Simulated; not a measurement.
# C2H3FSn: energies of removing a hydrogen in Python

A script is to give energies of removing a hydrogen; the system is C2H3FSn.

Computed with an electronic-structure code, driven from Python. Level of theory: r2SCAN/def2-SVP.

## Step 1: The system

Bond lengths: C1–C2 1.261 Å, C2–Sn3 2.106 Å, Sn3–F4 1.857 Å, C1–H5 1.007 Å, Sn3–H6 1.759 Å, Sn3–H7 1.792 Å. Angles: C1–C2–Sn3 178.9°, C2–C1–H5 175.9°, C2–Sn3–F4 110.5°, C2–Sn3–H6 109.3°, C2–Sn3–H7 107.8°, F4–Sn3–H6 112.0°, F4–Sn3–H7 109.1°, H6–Sn3–H7 108.0°.

No structure file is read: the coordinates are typed or built in the script.

## Step 2: Script

bde.py

```python
# -*- coding: utf-8 -*-
"""X-H bond energies of C2H3FSn without relaxation."""

import dft as az
from ase import Atoms

BASIS_SET = "def2-SVP"
XC = "r2SCAN"


def total_energy(molecule, charge=0, unpaired=0):
    calc = molecule.calculation().basis(gaussian=BASIS_SET).functional(XC)
    if charge:
        calc = calc.charge(charge)
    if unpaired:
        calc = calc.spin("collinear", total=unpaired)
    report = calc.run(threads=1, backend="cpu").report
    if report["published_state_doubts"]:
        print("  doubts:", report["published_state_doubts"])
    return report["free_energy_ev"]

def without(molecule, index):
    rest = az.Crystal.molecule()
    for i, site in enumerate(molecule.cartesian_sites):
        if i != index:
            rest = rest.atom(site.symbol, site.position_ang)
    return rest

atoms = Atoms(["C", "C", "Sn", "F", "H", "H", "H"], positions=[
    [0.5904, -2.1193, 0.3339],
    [0.2426, -0.9216, 0.1492],
    [-0.2998, 1.0898, -0.1627],
    [-1.6685, 1.2083, -1.4116],
    [0.8035, -3.0964, 0.4555],
    [-0.7472, 1.8158, 1.3757],
    [1.1403, 1.9554, -0.7858],
])
molecule = az.Crystal.molecule_from_ase(atoms)

whole = total_energy(molecule, 0)
hydrogen = total_energy(az.Crystal.molecule().atom("H", (0, 0, 0)), 0, 1)
print(f"E(molecule) = {whole:.5f} eV, E(H) = {hydrogen:.5f} eV")
for index in [4, 6]:
    radical = total_energy(without(molecule, index), 0, 1)
    print(f"H{index}: homolysis {(radical + hydrogen - whole):.3f} eV")
    anion = total_energy(without(molecule, index), -1)
    print(f"H{index}: loss of a proton {(anion - whole):.3f} eV")
```

## Step 3: What the engine is handed

The engine receives this input (first run):

```yaml
crystal:
  periodic: [false, false, false]
  atoms:
    - { symbol: C, position_ang: [0.5904, -2.1193, 0.3339] }
    - { symbol: C, position_ang: [0.2426, -0.9216, 0.1492] }
    - { symbol: Sn, position_ang: [-0.2998, 1.0898, -0.1627] }
    - { symbol: F, position_ang: [-1.6685, 1.2083, -1.4116] }
    - { symbol: H, position_ang: [0.8035, -3.0964, 0.4555] }
    - { symbol: H, position_ang: [-0.7472, 1.8158, 1.3757] }
    - { symbol: H, position_ang: [1.1403, 1.9554, -0.7858] }
basis:
  gaussian:
    orbitals: def2-SVP
hamiltonian:
  xc: r2scan
```

## Step 4: Launch

Command:

```
> python bde.py
```

Standard output:

```text
E(molecule) = -10664.60576 eV, E(H) = -13.58417 eV
H4: homolysis 5.595 eV
H4: loss of a proton 16.098 eV
H6: homolysis 3.181 eV
H6: loss of a proton 15.364 eV
```

It took 31 s on 1 thread of Arm Neoverse V2, shared host; peak memory 0.28 GiB.

## Step 5: Inputs of later runs

The engine's inputs for some of the other runs:

Run 4, against run 1:

```diff
@@ -8 +7,0 @@
-    - { symbol: H, position_ang: [0.8035, -3.0964, 0.4555] }
@@ -15,0 +15 @@
+total_charge: -1.0
```

Run 5, against run 1:

```diff
@@ -10 +9,0 @@
-    - { symbol: H, position_ang: [1.1403, 1.9554, -0.7858] }
@@ -15,0 +15,3 @@
+magnetization:
+  spin_polarized: true
+  initial_magnetization: 1.0
```

Run 6, against run 1:

```diff
@@ -10 +9,0 @@
-    - { symbol: H, position_ang: [1.1403, 1.9554, -0.7858] }
@@ -15,0 +15 @@
+total_charge: -1.0
```

## Step 6: What the script built

Run 6 starts from these 6 atoms:

```xyz
6

C     0.590   -2.119    0.334
C     0.243   -0.922    0.149
Sn   -0.300    1.090   -0.163
F    -1.669    1.208   -1.412
H     0.803   -3.096    0.456
H    -0.747    1.816    1.376
```

## Step 7: What each run gave

One row for each of the 6 runs:

```csv
run,system,unpaired or total moment,energy (eV),<S²>,SCF cycles,CPU time (s)
1,C2H3FSn,not set,-10664.6058,0.00,15,3.2
2,H,1,-13.5842,0.75,5,0.23
3,C2H2FSn,1,-10645.4268,0.82,51,14
4,"C2H2FSn, charge -1",not set,-10648.5075,0.00,18,3.2
5,C2H2FSn,1,-10647.8403,0.75,22,6.9
6,"C2H2FSn, charge -1",not set,-10649.2414,0.00,17,3.1
```

Totals carry meaning only in balanced differences at one level of theory.

## Step 8: Summary of results

| quantity | value |
| --- | --- |
| weakest bond to hydrogen among those tried (homolysis) | H6 (counted from 0), 3.181 eV |
| easiest loss of a proton among those tried | H6, 15.364 eV |
| runs compared | 6 |

In words: The fragments aren't relaxed and zero-point energy is left out, so these aren't bond dissociation enthalpies. Losing a bare proton in the gas phase costs far more than homolysis, as charges must be parted. All 6 runs converged, in 5 to 51 cycles. What to keep in mind:
- The geometry is a force-field or estimated start, not a minimum of this method, and the basis set is short of its limit. All parts are taken at fixed geometry, without zero-point energy.
- def2 sets replace the cores of elements past krypton by effective core potentials.
- The spin-orbit lowering of heavy atoms is left out.
- Anions want diffuse functions, which this basis lacks.
